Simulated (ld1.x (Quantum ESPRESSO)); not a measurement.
# A PAW potential for gold, from input to tests, part 2 of 2

Task: generate the file, and judge it by its errors in other configurations, its logarithmic derivatives, its ghosts and its cutoff.

ld1.x (Quantum ESPRESSO) 7.5; LDA (PW92), scalar-relativistic. The steps go on from the part before.

## (3) Testing the new file in other configurations

Au.test.in reads:

```
 &input
   title='Au', zed=79., rel=1, dft='PW', iswitch=2,
   config='[Xe] 4f14 5d10 6s0.5 6p0'
 /
 &test
   file_pseudo='Au.UPF', nconf=10,
   configts(1)='5s2 5p6 5d10 6s0.5 6p0',
   configts(2)='5s2 5p6 5d10 6s1 6p0',
   configts(3)='5s2 5p6 5d10 6s0 6p0',
   configts(4)='5s2 5p6 5d9 6s0 6p0',
   configts(5)='5s2 5p6 5d8 6s0 6p0',
   configts(6)='5s2 5p5 5d10 6s1 6p0',
   configts(7)='5s2 5p6 5d9 6s1 6p0',
   configts(8)='5s2 5p6 5d10 6s0 6p1',
   configts(9)='5s2 5p6 5d10 6s0.5 6p0', lsdts(9)=1,
   configts(10)='5s2 5p6 5d10 6s1 6p0', lsdts(10)=1
 /
```

Run with:

```console
$ ld1.x < Au.test.in > Au.test.out
```

Au.test.out, the pseudopotential blocks:

```text
     ---------------------- Testing the pseudopotential ----------------------

     Au
     scalar relativistic calculation

     atomic number is 79.00   valence charge is 19.00
     dft =SLA  PW   NOGX NOGC   lsd =0 sic =0 latt =0  beta=0.20 tr2=1.0E-14
     mesh =1279 r(mesh) = 100.03820 xmin = -7.00 dx = 0.01250

     n l     nl             e AE (Ry)        e PS (Ry)    De AE-PS (Ry)
     1 0     5S   1( 2.00)       -8.29879       -8.29880        0.00001
     2 1     5P   1( 6.00)       -4.71981       -4.71981       -0.00001
     3 2     5D   1(10.00)       -0.82544       -0.82544       -0.00000
     2 0     6S   1( 0.50)       -0.71562       -0.71561       -0.00001
     3 1     6P   1( 0.00)       -0.27428       -0.27428       -0.00000

     eps = 9.4E-15  iter = 10

     Etot =  -38002.436120 Ry,  -19001.218060 Ha, -517049.483780 eV
     Etotps =  -941.170588 Ry,    -470.585294 Ha,  -12805.278200 eV

     Ekin =     463.784172 Ry,     231.892086 Ha,    6310.105114 eV
     Encl =    -929.467452 Ry,    -464.733726 Ha,  -12646.048922 eV
     Ehrt =     227.912310 Ry,     113.956155 Ha,    3100.904950 eV
     Ecxc =    -703.399618 Ry,    -351.699809 Ha,   -9570.239342 eV
     (Ecc =      -0.963221 Ry,      -0.481610 Ha,     -13.105285 eV)

     ---------------------- End of pseudopotential test ----------------------

     ---------------------- Testing the pseudopotential ----------------------

     Au
     scalar relativistic calculation

     atomic number is 79.00   valence charge is 19.00
     dft =SLA  PW   NOGX NOGC   lsd =0 sic =0 latt =0  beta=0.20 tr2=1.0E-14
     mesh =1279 r(mesh) = 100.03820 xmin = -7.00 dx = 0.01250

     n l     nl             e AE (Ry)        e PS (Ry)    De AE-PS (Ry)
     1 0     5S   1( 2.00)       -7.99500       -7.99531        0.00032
     2 1     5P   1( 6.00)       -4.41437       -4.41442        0.00004
     3 2     5D   1(10.00)       -0.52300       -0.52294       -0.00006
     2 0     6S   1( 1.00)       -0.44708       -0.44711        0.00003
     3 1     6P   1( 0.00)       -0.06483       -0.06488        0.00005

     eps = 9.8E-16  iter = 13

     Etot =  -38002.725966 Ry,  -19001.362983 Ha, -517053.427328 eV
     Etotps =  -941.460540 Ry,    -470.730270 Ha,  -12809.223190 eV
     dEtot_ae =      -0.289845 Ry
     dEtot_ps =      -0.289951 Ry,   Delta E=       0.000106 Ry

     Ekin =     463.939885 Ry,     231.969942 Ha,    6312.223698 eV
     Encl =    -935.439456 Ry,    -467.719728 Ha,  -12727.302172 eV
     Ehrt =     233.639875 Ry,     116.819937 Ha,    3178.832434 eV
     Ecxc =    -703.600843 Ry,    -351.800421 Ha,   -9572.977151 eV
     (Ecc =      -0.963221 Ry,      -0.481610 Ha,     -13.105285 eV)

     ---------------------- End of pseudopotential test ----------------------

     ---------------------- Testing the pseudopotential ----------------------

     Au
     scalar relativistic calculation

     atomic number is 79.00   valence charge is 19.00
     dft =SLA  PW   NOGX NOGC   lsd =0 sic =0 latt =0  beta=0.20 tr2=1.0E-14
     mesh =1279 r(mesh) = 100.03820 xmin = -7.00 dx = 0.01250

     n l     nl             e AE (Ry)        e PS (Ry)    De AE-PS (Ry)
     1 0     5S   1( 2.00)       -8.62488       -8.62448       -0.00040
     2 1     5P   1( 6.00)       -5.04739       -5.04730       -0.00009
     3 2     5D   1(10.00)       -1.14804       -1.14811        0.00007
     2 0     6S   1( 0.00)       -0.99927       -0.99921       -0.00006
     3 1     6P   1( 0.00)       -0.50587       -0.50581       -0.00006

     eps = 7.6E-15  iter = 13

     Etot =  -38002.008095 Ry,  -19001.004048 Ha, -517043.660202 eV
     Etotps =  -940.742434 Ry,    -470.371217 Ha,  -12799.452866 eV
     dEtot_ae =       0.428025 Ry
     dEtot_ps =       0.428154 Ry,   Delta E=      -0.000129 Ry

     Ekin =     463.518937 Ry,     231.759468 Ha,    6306.496407 eV
     Encl =    -923.008879 Ry,    -461.504439 Ha,  -12558.175557 eV
     Ehrt =     221.932067 Ry,     110.966034 Ha,    3019.539604 eV
     Ecxc =    -703.184559 Ry,    -351.592280 Ha,   -9567.313321 eV
     (Ecc =      -0.963221 Ry,      -0.481610 Ha,     -13.105285 eV)

     ---------------------- End of pseudopotential test ----------------------

     ---------------------- Testing the pseudopotential ----------------------

     Au
     scalar relativistic calculation

     atomic number is 79.00   valence charge is 19.00
     dft =SLA  PW   NOGX NOGC   lsd =0 sic =0 latt =0  beta=0.20 tr2=1.0E-14
     mesh =1279 r(mesh) = 100.03820 xmin = -7.00 dx = 0.01250

     n l     nl             e AE (Ry)        e PS (Ry)    De AE-PS (Ry)
     1 0     5S   1( 2.00)       -9.58883       -9.58837       -0.00046
     2 1     5P   1( 6.00)       -5.99869       -5.99803       -0.00065
     3 2     5D   1( 9.00)       -2.03069       -2.03027       -0.00042
     2 0     6S   1( 0.00)       -1.70272       -1.70274        0.00002
     3 1     6P   1( 0.00)       -1.08879       -1.09020        0.00141

     eps = 7.8E-16  iter = 19

     Etot =  -38000.427725 Ry,  -19000.213863 Ha, -517022.158170 eV
     Etotps =  -939.161917 Ry,    -469.580958 Ha,  -12777.948833 eV
     dEtot_ae =       2.008395 Ry
     dEtot_ps =       2.008671 Ry,   Delta E=      -0.000276 Ry

     Ekin =     461.786353 Ry,     230.893177 Ha,    6282.923411 eV
     Encl =    -904.352539 Ry,    -452.176269 Ha,  -12304.343120 eV
     Ehrt =     205.649464 Ry,     102.824732 Ha,    2798.003502 eV
     Ecxc =    -702.245195 Ry,    -351.122598 Ha,   -9554.532625 eV
     (Ecc =      -0.963221 Ry,      -0.481610 Ha,     -13.105285 eV)

     ---------------------- End of pseudopotential test ----------------------

     ---------------------- Testing the pseudopotential ----------------------

     Au
     scalar relativistic calculation

     atomic number is 79.00   valence charge is 19.00
     dft =SLA  PW   NOGX NOGC   lsd =0 sic =0 latt =0  beta=0.20 tr2=1.0E-14
     mesh =1279 r(mesh) = 100.03820 xmin = -7.00 dx = 0.01250

     n l     nl             e AE (Ry)        e PS (Ry)    De AE-PS (Ry)
     1 0     5S   1( 2.00)      -10.66374      -10.66191       -0.00183
     2 1     5P   1( 6.00)       -7.05474       -7.05240       -0.00234
     3 2     5D   1( 8.00)       -3.00765       -3.00596       -0.00169
     2 0     6S   1( 0.00)       -2.47611       -2.47591       -0.00020
     3 1     6P   1( 0.00)       -1.75178       -1.75867        0.00689  !

     eps = 7.6E-15  iter = 28

     Etot =  -37997.916235 Ry,  -18998.958117 Ha, -516987.987600 eV
     Etotps =  -936.650756 Ry,    -468.325378 Ha,  -12743.782752 eV
     dEtot_ae =       4.519886 Ry
     dEtot_ps =       4.519832 Ry,   Delta E=       0.000054 Ry

     Ekin =     458.942353 Ry,     229.471177 Ha,    6244.228819 eV
     Encl =    -883.023464 Ry,    -441.511732 Ha,  -12014.146270 eV
     Ehrt =     188.572006 Ry,      94.286003 Ha,    2565.652848 eV
     Ecxc =    -701.141652 Ry,    -350.570826 Ha,   -9539.518149 eV
     (Ecc =      -0.963221 Ry,      -0.481610 Ha,     -13.105285 eV)

     ---------------------- End of pseudopotential test ----------------------

     ---------------------- Testing the pseudopotential ----------------------

     Au
     scalar relativistic calculation

     atomic number is 79.00   valence charge is 19.00
     dft =SLA  PW   NOGX NOGC   lsd =0 sic =0 latt =0  beta=0.20 tr2=1.0E-14
     mesh =1279 r(mesh) = 100.03820 xmin = -7.00 dx = 0.01250

     n l     nl             e AE (Ry)        e PS (Ry)    De AE-PS (Ry)
     1 0     5S   1( 2.00)       -8.99997       -8.99377       -0.00620  !
     2 1     5P   1( 5.00)       -5.38509       -5.38230       -0.00279
     3 2     5D   1(10.00)       -1.38332       -1.38302       -0.00030
     2 0     6S   1( 1.00)       -1.09524       -1.09499       -0.00025
     3 1     6P   1( 0.00)       -0.56264       -0.56278        0.00014

     eps = 3.3E-15  iter = 21

     Etot =  -37997.845573 Ry,  -18998.922786 Ha, -516987.026195 eV
     Etotps =  -936.575884 Ry,    -468.287942 Ha,  -12742.764067 eV
     dEtot_ae =       4.590548 Ry
     dEtot_ps =       4.594704 Ry,   Delta E=      -0.004156 Ry

     Ekin =     460.108775 Ry,     230.054387 Ha,    6260.098792 eV
     Encl =    -910.989401 Ry,    -455.494700 Ha,  -12394.642222 eV
     Ehrt =     216.809030 Ry,     108.404515 Ha,    2949.837124 eV
     Ecxc =    -702.504288 Ry,    -351.252144 Ha,   -9558.057761 eV
     (Ecc =      -0.963221 Ry,      -0.481610 Ha,     -13.105285 eV)

     ---------------------- End of pseudopotential test ----------------------

     ---------------------- Testing the pseudopotential ----------------------

     Au
     scalar relativistic calculation

     atomic number is 79.00   valence charge is 19.00
     dft =SLA  PW   NOGX NOGC   lsd =0 sic =0 latt =0  beta=0.20 tr2=1.0E-14
     mesh =1279 r(mesh) = 100.03820 xmin = -7.00 dx = 0.01250

     n l     nl             e AE (Ry)        e PS (Ry)    De AE-PS (Ry)
     1 0     5S   1( 2.00)       -8.85946       -8.85995        0.00049
     2 1     5P   1( 6.00)       -5.26874       -5.26844       -0.00031
     3 2     5D   1( 9.00)       -1.31801       -1.31756       -0.00045
     2 0     6S   1( 1.00)       -1.08212       -1.08223        0.00011
     3 1     6P   1( 0.00)       -0.55864       -0.55923        0.00059

     eps = 7.7E-15  iter = 18

     Etot =  -38001.816463 Ry,  -19000.908231 Ha, -517041.052908 eV
     Etotps =  -940.551174 Ry,    -470.275587 Ha,  -12796.850643 eV
     dEtot_ae =       0.619658 Ry
     dEtot_ps =       0.619414 Ry,   Delta E=       0.000244 Ry

     Ekin =     462.830213 Ry,     231.415106 Ha,    6297.125842 eV
     Encl =    -918.977857 Ry,    -459.488928 Ha,  -12503.330706 eV
     Ehrt =     218.364803 Ry,     109.182402 Ha,    2971.004499 eV
     Ecxc =    -702.768333 Ry,    -351.384167 Ha,   -9561.650278 eV
     (Ecc =      -0.963221 Ry,      -0.481610 Ha,     -13.105285 eV)

     ---------------------- End of pseudopotential test ----------------------

     ---------------------- Testing the pseudopotential ----------------------

     Au
     scalar relativistic calculation

     atomic number is 79.00   valence charge is 19.00
     dft =SLA  PW   NOGX NOGC   lsd =0 sic =0 latt =0  beta=0.20 tr2=1.0E-14
     mesh =1279 r(mesh) = 100.03820 xmin = -7.00 dx = 0.01250

     n l     nl             e AE (Ry)        e PS (Ry)    De AE-PS (Ry)
     1 0     5S   1( 2.00)       -8.15277       -8.15329        0.00052
     2 1     5P   1( 6.00)       -4.57359       -4.57365        0.00006
     3 2     5D   1(10.00)       -0.67538       -0.67523       -0.00015
     2 0     6S   1( 0.00)       -0.56207       -0.56204       -0.00003
     3 1     6P   1( 1.00)       -0.14776       -0.14782        0.00006

     eps = 7.1E-15  iter = 13

     Etot =  -38002.329336 Ry,  -19001.164668 Ha, -517048.030902 eV
     Etotps =  -941.063816 Ry,    -470.531908 Ha,  -12803.825484 eV
     dEtot_ae =       0.106785 Ry
     dEtot_ps =       0.106773 Ry,   Delta E=       0.000012 Ry

     Ekin =     463.534317 Ry,     231.767159 Ha,    6306.705671 eV
     Encl =    -931.870358 Ry,    -465.935179 Ha,  -12678.742126 eV
     Ehrt =     230.694518 Ry,     115.347259 Ha,    3138.758822 eV
     Ecxc =    -703.422293 Ry,    -351.711146 Ha,   -9570.547851 eV
     (Ecc =      -0.963221 Ry,      -0.481610 Ha,     -13.105285 eV)

     ---------------------- End of pseudopotential test ----------------------

     ---------------------- Testing the pseudopotential ----------------------

     Au
     scalar relativistic calculation

     atomic number is 79.00   valence charge is 19.00
     dft =SLA  PW   NOGX NOGC   lsd =1 sic =0 latt =0  beta=0.20 tr2=1.0E-14
     mesh =1279 r(mesh) = 100.03820 xmin = -7.00 dx = 0.01250

     n l     nl             e AE (Ry)        e PS (Ry)    De AE-PS (Ry)
     1 0     5S   1( 1.00)       -8.29867       -8.29866       -0.00001
     2 1     5P   1( 3.00)       -4.72023       -4.72021       -0.00002
     3 2     5D   1( 5.00)       -0.83002       -0.83002        0.00000
     2 0     6S   1( 0.50)       -0.72687       -0.72685       -0.00001
     3 1     6P   1( 0.00)       -0.28342       -0.28341       -0.00001
     1 0     5S   2( 1.00)       -8.29781       -8.29784        0.00003
     2 1     5P   2( 3.00)       -4.71834       -4.71835        0.00000
     3 2     5D   2( 5.00)       -0.81977       -0.81976       -0.00000
     2 0     6S   2( 0.00)       -0.70283       -0.70282       -0.00001
     3 1     6P   2( 0.00)       -0.26360       -0.26361        0.00000

     eps = 2.9E-15  iter = 27

     Etot =  -38002.439116 Ry,  -19001.219558 Ha, -517049.524541 eV
     Etotps =  -941.173583 Ry,    -470.586792 Ha,  -12805.318948 eV
     dEtot_ae =      -0.002996 Ry
     dEtot_ps =      -0.002995 Ry,   Delta E=      -0.000001 Ry

     Ekin =     463.788347 Ry,     231.894173 Ha,    6310.161918 eV
     Encl =    -929.479272 Ry,    -464.739636 Ha,  -12646.209746 eV
     Ehrt =     227.921024 Ry,     113.960512 Ha,    3101.023512 eV
     Ecxc =    -703.403681 Ry,    -351.701841 Ha,   -9570.294631 eV
     (Ecc =      -0.963221 Ry,      -0.481610 Ha,     -13.105285 eV)

     ---------------------- End of pseudopotential test ----------------------

     ---------------------- Testing the pseudopotential ----------------------

     Au
     scalar relativistic calculation

     atomic number is 79.00   valence charge is 19.00
     dft =SLA  PW   NOGX NOGC   lsd =1 sic =0 latt =0  beta=0.20 tr2=1.0E-14
     mesh =1279 r(mesh) = 100.03820 xmin = -7.00 dx = 0.01250

     n l     nl             e AE (Ry)        e PS (Ry)    De AE-PS (Ry)
     1 0     5S   1( 1.00)       -7.99356       -7.99384        0.00028
     2 1     5P   1( 3.00)       -4.41389       -4.41392        0.00003
     3 2     5D   1( 5.00)       -0.53020       -0.53014       -0.00006
     2 0     6S   1( 1.00)       -0.46581       -0.46584        0.00002
     3 1     6P   1( 0.00)       -0.07735       -0.07739        0.00004
     1 0     5S   2( 1.00)       -7.99211       -7.99249        0.00037
     2 1     5P   2( 3.00)       -4.41064       -4.41071        0.00007
     3 2     5D   2( 5.00)       -0.51153       -0.51146       -0.00007
     2 0     6S   2( 0.00)       -0.42301       -0.42304        0.00003
     3 1     6P   2( 0.00)       -0.04835       -0.04840        0.00005

     eps = 2.9E-15  iter = 25

     Etot =  -38002.736587 Ry,  -19001.368294 Ha, -517053.571842 eV
     Etotps =  -941.471168 Ry,    -470.735584 Ha,  -12809.367790 eV
     dEtot_ae =      -0.300467 Ry
     dEtot_ps =      -0.300579 Ry,   Delta E=       0.000112 Ry

     Ekin =     463.953698 Ry,     231.976849 Ha,    6312.411635 eV
     Encl =    -935.485389 Ry,    -467.742695 Ha,  -12727.927124 eV
     Ehrt =     233.675857 Ry,     116.837929 Ha,    3179.322007 eV
     Ecxc =    -703.615334 Ry,    -351.807667 Ha,   -9573.174308 eV
     (Ecc =      -0.963221 Ry,      -0.481610 Ha,     -13.105285 eV)

     ---------------------- End of pseudopotential test ----------------------
```

Excitation and ionisation energies from 5s2 5p6 5d10 6s0.5 6p0, with the error of the potential. Spin-polarised rows fill open shells by Hund's rule and count from the unpolarised reference.

| valence configuration | charge | ΔE all-electron (eV) | error AE − PS (meV) |
| --- | --- | --- | --- |
| 5s2 5p6 5d10 6s1 6p0 | 0 | -3.944 | +1.4 |
| 5s2 5p6 5d10 6s0 6p0 | +1 | 5.824 | -1.8 |
| 5s2 5p6 5d9 6s0 6p0 | +2 | 27.326 | -3.8 |
| 5s2 5p6 5d8 6s0 6p0 | +3 | 61.496 | +0.7 |
| 5s2 5p5 5d10 6s1 6p0 | +1 | 62.458 | -57 |
| 5s2 5p6 5d9 6s1 6p0 | +1 | 8.431 | +3.3 |
| 5s2 5p6 5d10 6s0 6p1 | 0 | 1.453 | +0.2 |
| 5s2 5p6 5d10 6s0.5 6p0 (spin-polarised) | +0.5 | -0.041 | 0.0 |
| 5s2 5p6 5d10 6s1 6p0 (spin-polarised) | 0 | -4.088 | +1.5 |

## (4) Scattering by logarithmic derivatives

Taken from the files of the generation run. The phase is arctan(r·u′/u) with u = r·R, unwrapped, with energies in Ry. A pole is an energy at which the radial function vanishes at the test radius. The pseudo phase is shifted by a multiple of π to meet the all-electron one at the reference energy. Levels narrower than the energy grid can be missing from the poles. Left out: p, where the overlap operator is not positive , so their phases aren't trusted. The last column is the largest difference on the grid between −1 and +1 Ry.

| channel | radius (bohr) | reference (Ry) | poles AE | poles PS | window around the reference with phases within 0.05 rad (Ry) | largest difference near zero (rad) |
| --- | --- | --- | --- | --- | --- | --- |
| s | 2.04 | -0.72 | -8.21, 4.85 | -8.21, -4.50, 4.86 | above -4.4 | 0.001 |
| d | 2.04 | -0.83 | 0.32 | 0.32, 1.78 | below 1.8 | 0.000 |

Phases (rad) along the scan:

```csv
E (Ry),s AE,s PS,d AE,d PS
-10.00,1.383,4.524,1.410,1.410
-9.52,1.370,4.511,1.406,1.406
-9.04,1.344,4.486,1.401,1.401
-8.56,1.216,4.358,1.396,1.396
-8.08,-1.659,1.483,1.390,1.390
-7.60,-1.731,1.411,1.383,1.383
-7.12,-1.754,1.387,1.376,1.376
-6.64,-1.771,1.371,1.368,1.368
-6.16,-1.786,1.356,1.359,1.359
-5.68,-1.801,1.341,1.348,1.347
-5.20,-1.817,1.324,1.335,1.335
-4.72,-1.836,1.304,1.319,1.319
-4.24,-1.858,-1.857,1.299,1.299
-3.76,-1.885,-1.885,1.273,1.273
-3.28,-1.920,-1.919,1.238,1.238
-2.80,-1.965,-1.965,1.185,1.185
-2.32,-2.027,-2.027,1.094,1.094
-1.84,-2.119,-2.119,0.903,0.902
-1.36,-2.264,-2.264,0.317,0.316
-0.88,-2.516,-2.516,-0.875,-0.875
-0.40,-2.961,-2.961,-1.350,-1.350
0.08,-3.550,-3.550,-1.521,-1.521
0.56,-3.997,-3.997,-1.611,-1.611
1.04,-4.250,-4.250,-1.673,-1.673
1.52,-4.397,-4.396,-1.723,-1.724
2.00,-4.489,-4.489,-1.771,-4.910
2.48,-4.553,-4.553,-1.822,-4.962
2.96,-4.600,-4.600,-1.883,-5.022
3.44,-4.637,-4.636,-1.964,-5.100
3.92,-4.667,-4.666,-2.083,-5.213
4.40,-4.692,-4.691,-2.278,-5.395
4.88,-4.714,-4.713,-2.633,-5.717
```

## (5) Plane-wave convergence, by spherical Bessel functions

A separate test, outside the generator: the pseudo-atom's Hamiltonian at the reference potential is diagonalised in spherical Bessel functions j_l(qr) that vanish at 20 bohr, with q² up to the cutoff.

No cutoffs are read. The overlap operator is not positive in p (lowest eigenvalue -0.197), so the test is not defined there. 

## (6) What came out

The summary covers parts 1 to 2.

| quantity | value |
| --- | --- |
| cutoffs | not determined |
| bound ghosts | s at -60.52 eV |
| largest test error (AE − PS), unpolarised tests | -57 meV, for 5s2 5p5 5d10 6s1 6p0 |
| largest phase difference near zero energy, channels read | 0.001 rad |
| lowest eigenvalue of the overlap (Bessel basis) | -0.197 (p) |

A bound ghost (s) makes it unfit for use: electrons can fall into a state that the atom doesn't have. The overlap operator is not positive definite in p, so a plane-wave run would break down once the basis is large enough. By total energies transferability is fair: the largest error is 57 meV on 62.5 eV, for 5s2 5p5 5d10 6s1 6p0. That test lies far up in energy; among those under 40 eV, nearer to bonding, the largest error is 3.8 meV. No cutoffs are read. Near zero energy the phases of the channels with partial waves that could be evaluated agree within 0.001 rad. The pseudo curves have poles with no partner nearby in the atom's: s at -4.50 Ry, d at 1.78 Ry. At positive energy that is a spurious or a displaced resonance. 

The calculation behind this needed 3.4 s (wall time) on one thread (processor not recorded).
